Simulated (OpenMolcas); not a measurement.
# A workflow on CH6FNSi (SMILES NC(F)[SiH3])

Wanted: a single-point energy (HF/ANO-RCC-MB), then the energy (CASSCF(2,2)/ANO-RCC-VDZP), then the energy along one coordinate (CASPT2(2,2)/ANO-RCC-VDZP), then an energy scan (SC-NEVPT2(2,2)/ANO-RCC-VDZP), then the energy along one coordinate (MC-PDFT[tPBE](2,2)/ANO-RCC-VDZP) of CH6FNSi. 

Program for the calculation: OpenMolcas 26.06.

## Step 1: The system as given

CH6FNSi has 10 atoms, charge 0, and is taken as a singlet. As SMILES, `NC(F)[SiH3]`. The shape is that of a PBE0-D4/def2-TZVP optimisation. This is one conformer, not always the lowest.

Bond lengths: N1–C2 1.404 Å, C2–F3 1.424 Å, C2–Si4 1.905 Å, N1–H5 1.010 Å, N1–H6 1.011 Å, C2–H7 1.095 Å, Si4–H8 1.488 Å, Si4–H9 1.485 Å, Si4–H10 1.484 Å. Some angles: N1–C2–F3 112.9°, N1–C2–Si4 111.4°, F3–C2–Si4 107.5°, N1–C2–H7 109.0°, F3–C2–H7 104.9°, Si4–C2–H7 111.0°, C2–N1–H5 113.5°, C2–N1–H6 113.8°, C2–Si4–H8 108.0°, C2–Si4–H9 109.4°.

## Step 2: A single-point energy at HF/ANO-RCC-MB (DKH2) (run 1)

The input, mol.xyz:

```xyz
10

N     -0.709300     1.106200    -0.683700
C      0.455500     0.478500    -0.215300
F      1.309800     0.039200    -1.266300
Si     0.043500    -1.040200     0.858700
H     -1.314600     0.492200    -1.210300
H     -0.533600     1.953500    -1.206700
H      1.050900     1.206200     0.345400
H     -0.942300    -1.872100     0.117600
H     -0.551100    -0.588800     2.142400
H      1.274200    -1.825900     1.121100
```

The input, step1.inp:

```
* CH6FNSi Hartree-Fock

&GATEWAY
 Coord = mol.xyz
 Basis = ANO-RCC-MB
 Group = NoSym

&SEWARD

&SCF
 PrOrbitals = 0

&LOCALISATION
 Occupied
 Freeze
 Pipek-Mezey

&LOCALISATION
 FileOrb = $Project.LocOrb
 Virtual
 Pipek-Mezey
```

The run is started by

```
$ export MOLCAS_MEM=1860
$ pymolcas step1.inp > step1.log
```

The log of the run:

```text
--- Start Module: gateway ---
[...]
--- Stop Module: gateway /rc=_RC_ALL_IS_WELL_ ---
[...]
      Basis functions           30
[...]
       Convergence after   9 Iterations
[...]
::    Total SCF energy                               -484.6733572453
[...]
      Total spin, S                                     0.0000000000
[...]
      Total electronic charge=   42.000000
      Total            charge=   -0.000000
[...]
      Dipole Moment (debye):
      Origin of the operator (angstrom)=    0.2608   -0.0983   -0.1376
                   X= -1.0241E+00               Y=  5.5476E-01               Z=  3.8757E-01           Total=  1.2275E+00
      Quadrupole Moment (debye*angstrom):
[...]
--- Start Module: localisation ---
[...]
--- Stop Module: localisation /rc=_RC_ALL_IS_WELL_ ---
--- Start Module: localisation ---
[...]
--- Stop Module: localisation /rc=_RC_ALL_IS_WELL_ ---
[...]
```

It took 2.4 s on 1 thread of Intel Xeon 6975P-C (Granite Rapids), shared host; peak memory 0.38 GiB.

## Step 3: A single-point energy at CASSCF(2,2)/ANO-RCC-VDZP (DKH2, RICD fitting) (run 2)

mol.xyz is that of step 2.

The input, step2.inp:

```
&GATEWAY
 Coord=mol.xyz
 Basis=ANO-RCC-MB
 Group=NoSym

&SEWARD

&RASSCF
 FileOrb=$CurrDir/step1.LocOrb
 Alter=2
 1 12 21
 1 22 25
 Spin=1
 Nactel=2 0 0
 Inactive=20
 Ras2=2
 OrbListing=Nothing
>>> COPY $Project.RunFile RUNFIL1
>>> COPY $Project.RasOrb INPORB

&GATEWAY
 Coord=mol.xyz
 Basis=ANO-RCC-VDZP
 Group=NoSym
 RICD

&SEWARD
>>> COPY $Project.RunFile RUNFIL2

&EXPBAS

&RASSCF
 FileOrb=$Project.ExpOrb
 Spin=1
 Nactel=2 0 0
 Inactive=20
 Ras2=2
 OrbListing=Nothing
```

The run is started by

```
$ export MOLCAS_MEM=1860
$ pymolcas step2.inp > step2.log
```

The log of the run:

```text
--- Start Module: gateway ---
[...]
      Basis functions           30
[...]
      Number of active orbitals                  2
[...]
      Spin quantum number                      0.0
[...]
      Active orbitals                            2
[...]
      Number of CSFs                             3
[...]
      Number of root(s) required                 1
[...]
      Convergence after  9 iterations
[...]
      printout of CI-coefficients larger than  0.05 for root  1
      energy=    -484.687131
      conf/sym  11     Coeff  Weight
             1  20   0.99391 0.98787
             3  02  -0.11015 0.01213
      Natural orbitals and occupation numbers for root  1
      sym 1:   1.975733   0.024267
      ************************************************************************************************************************
      *                                                    Final results                                                     *
[...]
::    RASSCF root number  1 Total energy:   -484.68713099
[...]
      Basis functions           90
[...]
      Convergence after 13 iterations
[...]
      Natural orbitals and occupation numbers for root  1
      sym 1:   1.981632   0.018368
      ************************************************************************************************************************
      *                                                    Final results                                                     *
[...]
::    RASSCF root number  1 Total energy:   -484.99998173
[...]
      Total electronic charge=   42.000000
      Total            charge=   -0.000000
[...]
      Dipole Moment (debye):
      Origin of the operator (angstrom)=    0.2608   -0.0983   -0.1376
                   X= -1.2035E+00               Y=  7.3650E-01               Z=  5.3709E-01           Total=  1.5098E+00
      Quadrupole Moment (debye*angstrom):
[...]
```

Run time: 6.9 s. Hardware: 1 thread of Intel Xeon 6975P-C (Granite Rapids), shared host; peak memory 0.38 GiB.

## Step 4: The energy along one coordinate at CASPT2(2,2)/ANO-RCC-VDZP (DKH2, RICD fitting, ipea shift 0.25 Eh, pt2 variant SS) (run 3)

The input, step3.inp:

```
>>> COPY $CurrDir/step2.RasOrb $Project.RasOrb
>>> ForEach K in (1, 2, 3, 4, 5, 6, 7, 8, 9)

&GATEWAY
  COORD=$CurrDir/point$K.xyz
  BASIS=ANO-RCC-VDZP
  GROUP=NoSym
  RICD

&SEWARD

&RASSCF
  FILEORB=$Project.RasOrb
  SPIN=1
  NACTEL=2 0 0
  INACTIVE=20
  RAS2=2
  ORBLISTING=Nothing

&CASPT2
  IMAGINARY=0.2
  FROZEN=8
>>> EndDo
```

The run is started by

```
$ export MOLCAS_MEM=1860
$ pymolcas step3.inp > step3.log
```

The log of the run:

```text
[...]
      Basis functions           90
[...]
      Number of active orbitals                  2
[...]
      Spin quantum number                      0.0
[...]
      Active orbitals                            2
[...]
      Number of CSFs                             3
[...]
      Number of root(s) required                 1
[...]
      Convergence after 11 iterations
[...]
      printout of CI-coefficients larger than  0.05 for root  1
      energy=    -484.988888
      conf/sym  11     Coeff  Weight
             1  20   0.99685 0.99371
             3  02  -0.07929 0.00629
      Natural orbitals and occupation numbers for root  1
      sym 1:   1.987426   0.012574
      ************************************************************************************************************************
      *                                                    Final results                                                     *
[...]
::    RASSCF root number  1 Total energy:   -484.98888806
[...]
::    CASPT2 Root  1     Total energy:   -485.59858893
[...]
      Convergence after 10 iterations
[...]
      Natural orbitals and occupation numbers for root  1
      sym 1:   1.981614   0.018386
      ************************************************************************************************************************
      *                                                    Final results                                                     *
[...]
      Convergence after 10 iterations
[...]
      Convergence after  9 iterations
[...]
      Convergence after  9 iterations
[...]
::    RASSCF root number  1 Total energy:   -484.86651933
[...]
::    CASPT2 Root  1     Total energy:   -485.46692478
[...]
      Convergence after  8 iterations
[...]
::    RASSCF root number  1 Total energy:   -484.86208077
[...]
      Reference weight:           0.84308
[...]
::    CASPT2 Root  1     Total energy:   -485.46178405
[...]
```

Run time: 44 s. Hardware: 1 thread of Intel Xeon 6975P-C (Granite Rapids), shared host; peak memory 0.084 GiB.

The scan, from its lowest point:

```
H8–Si4 (Å)  energy (kJ/mol)
     1.339             26.3
     1.488              0.0
     1.636             14.0
     1.860             69.4
     2.157            158.8
     2.529            255.3
     2.975            329.7
     3.570            372.0
     4.463            385.4
```

## Step 5: An energy scan at SC-NEVPT2(2,2)/ANO-RCC-VDZP (DKH2, RICD fitting, pt2 variant SC-NEVPT2) (run 4)

The input, step4.input:

```
* CH6FNSi NEVPT2
>>> COPY $CurrDir/step2.RasOrb $Project.RasOrb
>>> ForEach K in (1, 2, 3, 4, 5, 6, 7, 8, 9)

&GATEWAY
 Coord = $CurrDir/point$K.xyz
 Basis = ANO-RCC-VDZP
 Group = NoSym
 RICD

&SEWARD

&RASSCF
 FileOrb = $Project.RasOrb
 Spin = 1
 Nactel = 2 0 0
 Inactive = 20
 Ras2 = 2
 OrbListing = Nothing

&CASPT2
 SC-NEVPT2
 Frozen = 8
>>> EndDo
```

The run is started by

```
$ export MOLCAS_MEM=1860
$ pymolcas step4.input > step4.log
```

The log of the run:

```text
--- Start Module: gateway ---
[...]
      Basis functions           90
[...]
      Number of active orbitals                  2
[...]
      Spin quantum number                      0.0
[...]
      Active orbitals                            2
[...]
      Number of CSFs                             3
[...]
      Number of root(s) required                 1
[...]
      Convergence after 11 iterations
[...]
      printout of CI-coefficients larger than  0.05 for root  1
      energy=    -484.988888
      conf/sym  11     Coeff  Weight
             1  20   0.99685 0.99371
             3  02  -0.07929 0.00629
      Natural orbitals and occupation numbers for root  1
      sym 1:   1.987426   0.012574
      ************************************************************************************************************************
      *                                                    Final results                                                     *
[...]
::    RASSCF root number  1 Total energy:   -484.98888806
[...]
::    SC-NEVPT2 Root  1     Total energy:   -485.59425154
[...]
      Convergence after 10 iterations
[...]
      Natural orbitals and occupation numbers for root  1
      sym 1:   1.981614   0.018386
      ************************************************************************************************************************
      *                                                    Final results                                                     *
[...]
      Convergence after 10 iterations
[...]
      Convergence after  9 iterations
[...]
      Convergence after  9 iterations
[...]
::    RASSCF root number  1 Total energy:   -484.86651933
[...]
::    SC-NEVPT2 Root  1     Total energy:   -485.46562352
[...]
      Convergence after  8 iterations
[...]
::    RASSCF root number  1 Total energy:   -484.86208077
[...]
::    SC-NEVPT2 Root  1     Total energy:   -485.46072020
[...]
```

It took 44 s on 1 thread of Intel Xeon 6975P-C (Granite Rapids), shared host; peak memory 0.084 GiB.

The scan, from its lowest point:

```
H8–Si4 (Å)  energy (kJ/mol)
     1.339             27.6
     1.488              0.0
     1.636             12.9
     1.860             67.1
     2.157            155.3
     2.529            250.7
     2.975            324.2
     3.570            365.3
     4.463            378.2
```

## Step 6: The energy along one coordinate at MC-PDFT[tPBE](2,2)/ANO-RCC-VDZP (DKH2, RICD fitting) (run 5)

The input, step5.input:

```
* CH6FNSi MC-PDFT
>>> EXPORT MOLCAS_PRINT=2
>>> COPY $CurrDir/step2.RasOrb $Project.RasOrb
>>> ForEach K in (1, 2, 3, 4, 5, 6, 7, 8, 9)

&gateway
 coord=$CurrDir/point$K.xyz
 basis=ANO-RCC-VDZP
 group=NoSym
 ricd

&seward

&rasscf
 fileorb=$Project.RasOrb
 spin=1
 nactel=2 0 0
 inactive=20
 ras2=2
 orblisting=Nothing

&mcpdft
 ksdft=T:PBE
>>> EndDo
```

The run is started by

```
$ export MOLCAS_MEM=1860
$ pymolcas step5.input > step5.log
```

The log of the run:

```text
--- Start Module: gateway ---
[...]
      Basis functions           90
[...]
      Number of active orbitals                  2
[...]
      Spin quantum number                      0.0
[...]
      Active orbitals                            2
[...]
      Number of CSFs                             3
[...]
      Number of root(s) required                 1
[...]
      Convergence after 11 iterations
[...]
      printout of CI-coefficients larger than  0.05 for root  1
      energy=    -484.988888
      conf/sym  11     Coeff  Weight
             1  20   0.99685 0.99371
             3  02  -0.07929 0.00629
      Natural orbitals and occupation numbers for root  1
      sym 1:   1.987426   0.012574
      ************************************************************************************************************************
      *                                                    Final results                                                     *
[...]
::    RASSCF root number  1 Total energy:   -484.98888806
[...]
::    MCPDFT root number  1 Total energy:   -486.20678978
[...]
      Convergence after 10 iterations
[...]
      Natural orbitals and occupation numbers for root  1
      sym 1:   1.981614   0.018386
      ************************************************************************************************************************
      *                                                    Final results                                                     *
[...]
      Convergence after 10 iterations
[...]
      Convergence after  9 iterations
[...]
      Convergence after  9 iterations
[...]
::    RASSCF root number  1 Total energy:   -484.86651933
[...]
::    MCPDFT root number  1 Total energy:   -486.07123436
[...]
      Convergence after  8 iterations
[...]
::    RASSCF root number  1 Total energy:   -484.86208077
[...]
::    MCPDFT root number  1 Total energy:   -486.06652098
[...]
```

It took 50 s on 1 thread of Intel Xeon 6975P-C (Granite Rapids), shared host; peak memory 0.084 GiB.

The scan, from its lowest point:

```
H8–Si4 (Å)  energy (kJ/mol)
     1.339             27.9
     1.488              0.0
     1.636             12.1
     1.860             65.3
     2.157            153.9
     2.529            253.7
     2.975            335.8
     3.570            383.8
     4.463            396.2
```

## Step 7: Summary of results

```
                                                         quantity          value
                               run 1, HF/ANO-RCC-MB: total energy  -484.67336 Eh
                              run 1, HF/ANO-RCC-MB: dipole moment         1.23 D
                                run 1, HF/ANO-RCC-MB: HOMO energy      -12.19 eV
                                run 1, HF/ANO-RCC-MB: LUMO energy        6.87 eV
                              run 1, HF/ANO-RCC-MB: HOMO–LUMO gap       19.06 eV
                    run 2, CASSCF(2,2)/ANO-RCC-VDZP: total energy  -484.99998 Eh
  run 2, CASSCF(2,2)/ANO-RCC-VDZP: dipole moment (CASSCF density)         1.51 D
       run 3, CASPT2(2,2)/ANO-RCC-VDZP: lowest energy of the scan  -485.60859 Eh
    run 4, SC-NEVPT2(2,2)/ANO-RCC-VDZP: lowest energy of the scan  -485.60477 Eh
run 5, MC-PDFT[tPBE](2,2)/ANO-RCC-VDZP: lowest energy of the scan  -486.21742 Eh
```

In words: Mulliken charges (run 2, CASSCF(2,2)/ANO-RCC-VDZP) run from -0.41 on F3 to +0.60 on Si4; they depend strongly on the basis.
